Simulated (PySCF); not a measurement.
# CH₁₀N₂SSi₂: a tour of settings, part 3 of 3

PySCF 2.14.0. Atoms count from 0. The steps go on from the part before.

## Step 6: J couplings: HCTH407/pcseg-1

What the job is given:

```
{"job": {"kind": "j", "xc": "HCTH407", "basis": "pcseg-1"}, "charge": 0, "multiplicity": 1}
C      2.105249    -0.891853    -0.061418
S      1.484096     0.096198    -1.459115
Si    -0.163665     1.086087    -0.491016
N      0.534442     2.208066     0.615783
N     -1.084979     0.011585     0.496355
Si    -2.036259    -1.345320    -0.008479
H      2.416320    -0.230276     0.740571
H      1.320593    -1.560609     0.279367
H      2.952112    -1.462968    -0.426502
H     -0.990967     1.568279    -1.586435
H      1.308562     2.762088     0.285164
H     -0.083315     2.779957     1.168916
H     -0.892975     0.081561     1.481899
H     -3.020924    -0.861027    -0.973412
H     -1.211133    -2.387850    -0.628903
H     -2.644754    -1.844976     1.224685
```

Level: HCTH407/pcseg-1 indirect spin-spin coupling, non-relativistic, gas phase.

Standard output:

```text
coarse grid: 14288 points
cycle   1  E = -1130.7815855678  dE =  3.375e-01  |g| = 7.148e-01  |ddm| = 4.086e+00
cycle   2  E = -1130.5191583484  dE =  2.624e-01  |g| = 1.262e+00  |ddm| = 2.353e+00
cycle   3  E = -1130.8975631898  dE = -3.784e-01  |g| = 1.369e-01  |ddm| = 1.718e+00
cycle   4  E = -1130.9028833585  dE = -5.320e-03  |g| = 4.951e-02  |ddm| = 2.751e-01
cycle   5  E = -1130.9035831803  dE = -6.998e-04  |g| = 1.639e-02  |ddm| = 9.364e-02
cycle   6  E = -1130.9036508244  dE = -6.764e-05  |g| = 5.927e-03  |ddm| = 2.755e-02
cycle   7  E = -1130.9036596856  dE = -8.861e-06  |g| = 1.406e-03  |ddm| = 8.633e-03
final grid: 122512 points
cycle   8  E = -1130.9243422107  dE = -5.761e-05  |g| = 4.679e-03  |ddm| = 4.627e-02
cycle   9  E = -1130.9243333570  dE =  8.854e-06  |g| = 7.348e-03  |ddm| = 1.443e-02
cycle  10  E = -1130.9243483654  dE = -1.501e-05  |g| = 8.304e-04  |ddm| = 8.992e-03
cycle  11  E = -1130.9243485479  dE = -1.825e-07  |g| = 2.434e-04  |ddm| = 1.552e-03
cycle  12  E = -1130.9243485625  dE = -1.463e-08  |g| = 6.623e-05  |ddm| = 3.757e-04
cycle  13  E = -1130.9243485636  dE = -1.097e-09  |g| = 2.175e-05  |ddm| = 1.096e-04
cycle  14  E = -1130.9243485637  dE = -1.314e-10  |g| = 6.109e-06  |ddm| = 3.429e-05
converged SCF energy = -1130.9243485637

Indirect spin-spin couplings (Hz)
  i      j    bonds     total        FC       PSO       DSO        SD
  0 C    1 S    1     -9.144   -10.976     1.795     0.037         -
  0 C    2 Si   2      1.770     1.577     0.181    -0.016     0.028
  0 C    3 N    3     -0.706    -0.722     0.018    -0.006     0.004
  0 C    4 N    3     -0.427    -0.449     0.036    -0.019     0.004
  0 C    5 Si   4     -0.356    -0.368    -0.001    -0.002     0.014
  0 C    6 H    1    134.400   133.167     0.456     0.777         -
  0 C    7 H    1    134.102   132.867     0.427     0.808         -
  0 C    8 H    1    135.788   134.548     0.516     0.723         -
  0 C    9 H    3      1.583     1.895     0.103    -0.416         -
  0 C   11 H    4     -0.215    -0.108     0.177    -0.284         -
  0 C   13 H    5     -0.152    -0.029     0.068    -0.191         -
  0 C   14 H    5      0.384     0.273    -0.076     0.188         -
  1 S    2 Si   1     14.011     9.825     5.400    -0.025    -1.189
  1 S    3 N    2     -0.707    -0.784     0.104     0.001    -0.027
  1 S    4 N    2     -0.318    -0.238     0.056     0.001    -0.137
  1 S    5 Si   3     -0.192    -0.225     0.023     0.002     0.008
  1 S    6 H    2     -0.072    -0.335     0.295    -0.032         -
  1 S    7 H    2     -0.088    -0.471     0.408    -0.025         -
  1 S    8 H    2      4.200     3.727     0.507    -0.033         -
  1 S    9 H    2     11.142    11.437    -0.272    -0.023         -
  1 S   10 H    3     -0.009    -0.019    -0.008     0.018         -
  1 S   11 H    3      0.842     1.002    -0.019    -0.140         -
  1 S   12 H    3     -0.217    -0.175     0.035    -0.077         -
  1 S   14 H    4      0.285     0.256    -0.013     0.042         -
  2 Si   3 N    1     26.460    28.614    -2.455     0.049     0.252
  2 Si   4 N    1     25.913    28.318    -2.703     0.063     0.235
  2 Si   5 Si   2      3.230     3.352    -0.052    -0.007    -0.062
  2 Si   6 H    3     -1.801    -1.999     0.215    -0.095     0.077
  2 Si   7 H    3     -1.922    -2.050     0.164    -0.105     0.069
  2 Si   8 H    3     -9.081    -9.202    -0.123     0.272    -0.026
  2 Si   9 H    1   -265.438  -264.901     0.954    -0.498    -0.994
  2 Si  10 H    2     -2.262    -3.153     0.717     0.226    -0.051
  2 Si  11 H    2     -1.069    -2.088     0.808     0.250    -0.039
  2 Si  12 H    2      3.127     1.798     1.139     0.146     0.044
  2 Si  13 H    3     -0.549    -0.600     0.059    -0.027     0.019
  2 Si  14 H    3     -0.118    -0.166     0.017     0.021     0.009
  2 Si  15 H    3     -9.472    -9.546    -0.104     0.246    -0.068
  3 N    4 N    2      2.848     2.945    -0.104     0.002     0.004
  3 N    5 Si   3      2.355     2.336     0.018    -0.021     0.022
  3 N    6 H    4     -0.398    -0.340     0.070    -0.134     0.006
  3 N    9 H    2     -1.507    -1.647     0.012     0.162    -0.034
  3 N   10 H    1    -68.326   -65.007    -2.616    -0.339    -0.365
  3 N   11 H    1    -64.410   -60.917    -2.780    -0.335    -0.379
  3 N   12 H    3     -0.363    -0.339     0.060    -0.111     0.027
  3 N   13 H    4      0.168     0.110    -0.036     0.093     0.001
  3 N   14 H    4      0.153     0.084    -0.030     0.100    -0.001
  4 N    5 Si   1     24.016    25.469    -1.899     0.046     0.400
  4 N    9 H    2     -8.100    -8.210     0.063     0.045     0.003
  4 N   10 H    3     -2.168    -2.276    -0.098     0.204     0.001
  4 N   11 H    3      0.270     0.277    -0.010    -0.011     0.013
  4 N   12 H    1    -69.050   -65.143    -2.883    -0.510    -0.515
  4 N   13 H    2     -2.534    -2.556    -0.025     0.050    -0.003
  4 N   14 H    2     -1.481    -1.481    -0.059     0.073    -0.014
  4 N   15 H    2     -0.452    -0.516    -0.001     0.039     0.026
  5 Si   9 H    3     -0.264    -0.368     0.068     0.010     0.027
  5 Si  10 H    4     -1.432    -1.569    -0.113     0.279    -0.029
  5 Si  11 H    4      0.298     0.238    -0.061     0.169    -0.048
  5 Si  12 H    2      1.395     0.282     0.881     0.275    -0.043
  5 Si  13 H    1   -232.630  -232.485     1.006    -0.245    -0.905
  5 Si  14 H    1   -228.502  -228.288     0.918    -0.256    -0.877
  5 Si  15 H    1   -221.768  -221.694     1.021    -0.234    -0.862
  6 H    7 H    2     -6.697    -6.605     2.108    -2.201         -
  6 H    8 H    2     -8.926    -8.698     2.239    -2.467         -
  6 H    9 H    4     -1.494    -0.351     0.500    -1.643         -
  6 H   10 H    5      0.461    -0.001    -0.435     0.898         -
  6 H   12 H    5      0.510     0.016    -0.458     0.952         -
  6 H   13 H    6     -0.473     0.097     0.421    -0.992         -
  6 H   15 H    6     -0.223     0.007     0.227    -0.458         -
  7 H    8 H    2     -9.010    -8.827     2.195    -2.379         -
  7 H    9 H    4     -1.054    -0.139     0.360    -1.275         -
  7 H   10 H    5     -0.426    -0.025     0.562    -0.964         -
  7 H   11 H    5     -0.426    -0.012     0.625    -1.039         -
  7 H   12 H    5      0.927     0.235    -0.599     1.290         -
  7 H   13 H    6     -0.465     0.069     0.087    -0.620         -
  7 H   14 H    6      1.373     0.221    -1.105     2.257         -
  8 H    9 H    4      0.306     1.261     0.658    -1.613         -
  8 H   10 H    5     -0.273     0.049     0.431    -0.752         -
  8 H   11 H    5     -0.511     0.057     0.864    -1.432         -
  8 H   12 H    5     -0.173     0.088     0.586    -0.847         -
  8 H   13 H    6     -0.493     0.004     0.405    -0.902         -
  8 H   15 H    6     -0.354    -0.013     0.361    -0.701         -
  9 H   10 H    3     -1.825    -1.072     0.571    -1.323         -
  9 H   11 H    3     -1.406    -0.771     0.470    -1.106         -
  9 H   12 H    3      1.434     2.792     1.234    -2.593         -
  9 H   13 H    4      1.433     0.696    -0.369     1.106         -
  9 H   14 H    4     -0.196     0.102     0.145    -0.444         -
  9 H   15 H    4     -0.961    -0.153     0.416    -1.224         -
 10 H   11 H    2     -6.301    -6.462     4.659    -4.497         -
 10 H   12 H    4     -0.542    -0.034     1.071    -1.579         -
 10 H   13 H    5     -0.710    -0.123     0.550    -1.136         -
 10 H   14 H    5     -0.590     0.001     0.522    -1.113         -
 10 H   15 H    5     -0.410     0.147     0.606    -1.163         -
 11 H   12 H    4      0.516    -0.039    -0.439     0.994         -
 11 H   13 H    5     -0.336    -0.009     0.261    -0.587         -
 11 H   14 H    5     -0.536     0.073     0.512    -1.121         -
 11 H   15 H    5     -0.277    -0.031     0.243    -0.490         -
 12 H   13 H    3      2.513     3.787     1.217    -2.491         -
 12 H   14 H    3     -1.170    -0.275     0.850    -1.744         -
 12 H   15 H    3      3.705     3.302    -0.189     0.593         -
 13 H   14 H    2      3.674     5.117     0.486    -1.928         -
 13 H   15 H    2     -5.371    -3.623     0.550    -2.298         -
 14 H   15 H    2     -1.169     0.368     0.498    -2.035         -
```

Run time: 17 s. Hardware: 1 thread of AMD EPYC 9R45, shared host; peak memory 0.5 GiB.

This basis has no tight s functions, so the Fermi-contact terms are rough.

In short: J(Si2,H9) -265.4 Hz, J(Si5,H13) -227.6 Hz, J(C0,H6) 134.8 Hz (means over like pairs).

## Step 7: Run by run: spin-spin couplings

Couplings (Hz), each a mean over the pairs like the one named, with basis size and wall time:

```
            run  Si2–H9  Si5–H13  C0–H6  N4–H12  N3–H10  Si2–N3  Si2–N4  functions  time
      PBE/3-21G  -143.8   -117.1  103.4   -53.0   -49.8     8.9     8.2         86  10 s
HCTH407/pcseg-1  -265.4   -227.6  134.8   -69.0   -66.4    26.5    25.9        146  17 s
```

## Step 8: Summary of results

This closing draws on all 3 parts.

| quantity | value |
| --- | --- |
| 13C shifts against TMS (PBE0/pcSseg-1) | 11.1 ppm |
| 1H shifts against TMS (PBE0/pcSseg-1, means over atoms taken as alike) | 5.57, 4.71, 2.15, 0.47, 0.16 ppm |
| 33S shifts against CS2 (PBE0/pcSseg-1) | -153 ppm |
| 29Si shifts against TMS (PBE0/pcSseg-1) | -12.5, -61.1 ppm |
| 15N shifts against NH3 (PBE0/pcSseg-1) | 25.8, 13.2 ppm |
| lowest singlet (PBE0/def2-SVPD) | 5.55 eV (223 nm), f = 0.005 |
| brightest single state of those computed | state 4, 6.25 eV, f = 0.049 |
| lowest triplet | 5.17 eV |
| largest coupling of the table (PBE/3-21G) | 1J(Si,H) Si2–H9, -143.8 Hz |
| range of J(Si2,H9), mean over like pairs | -265.4 to -143.8 Hz |
| property runs in this session | 5, of which 0 failed and 1 gave unsound results |

Single values in the summary come from the first sound run of each kind (PBE0/pcSseg-1; PBE0/def2-SVPD; PBE/3-21G), which need not be the best level. At PBE0/pcSseg-1: The largest span, 210 ppm, is at S1, where the paramagnetic term is -403 ppm. The lowest singlet, at 5.55 eV, is HOMO→LUMO 0.84, HOMO→LUMO+2 0.10 and is weak; of the 6 states computed, the strongest absorption comes from state 4 at 6.25 eV. The lowest triplet lies 0.39 eV below the lowest singlet (triplets in Tamm-Dancoff, singlets in full TDDFT). The basis of PBE/3-21G has no polarisation functions, so its couplings are far from converged. Of the pairs tabulated at PBE/3-21G, Si2–H9 couples most strongly (-143.8 Hz; Fermi contact -144.1 Hz). Couplings across rotatable bonds belong to this one conformer; where others are populated, the observed values are averages. The coupling Si2–H9, as a mean over pairs of its kind, runs from -265.4 Hz (HCTH407/pcseg-1) to -143.8 Hz (PBE/3-21G). Couplings from bases without tight functions are rough.
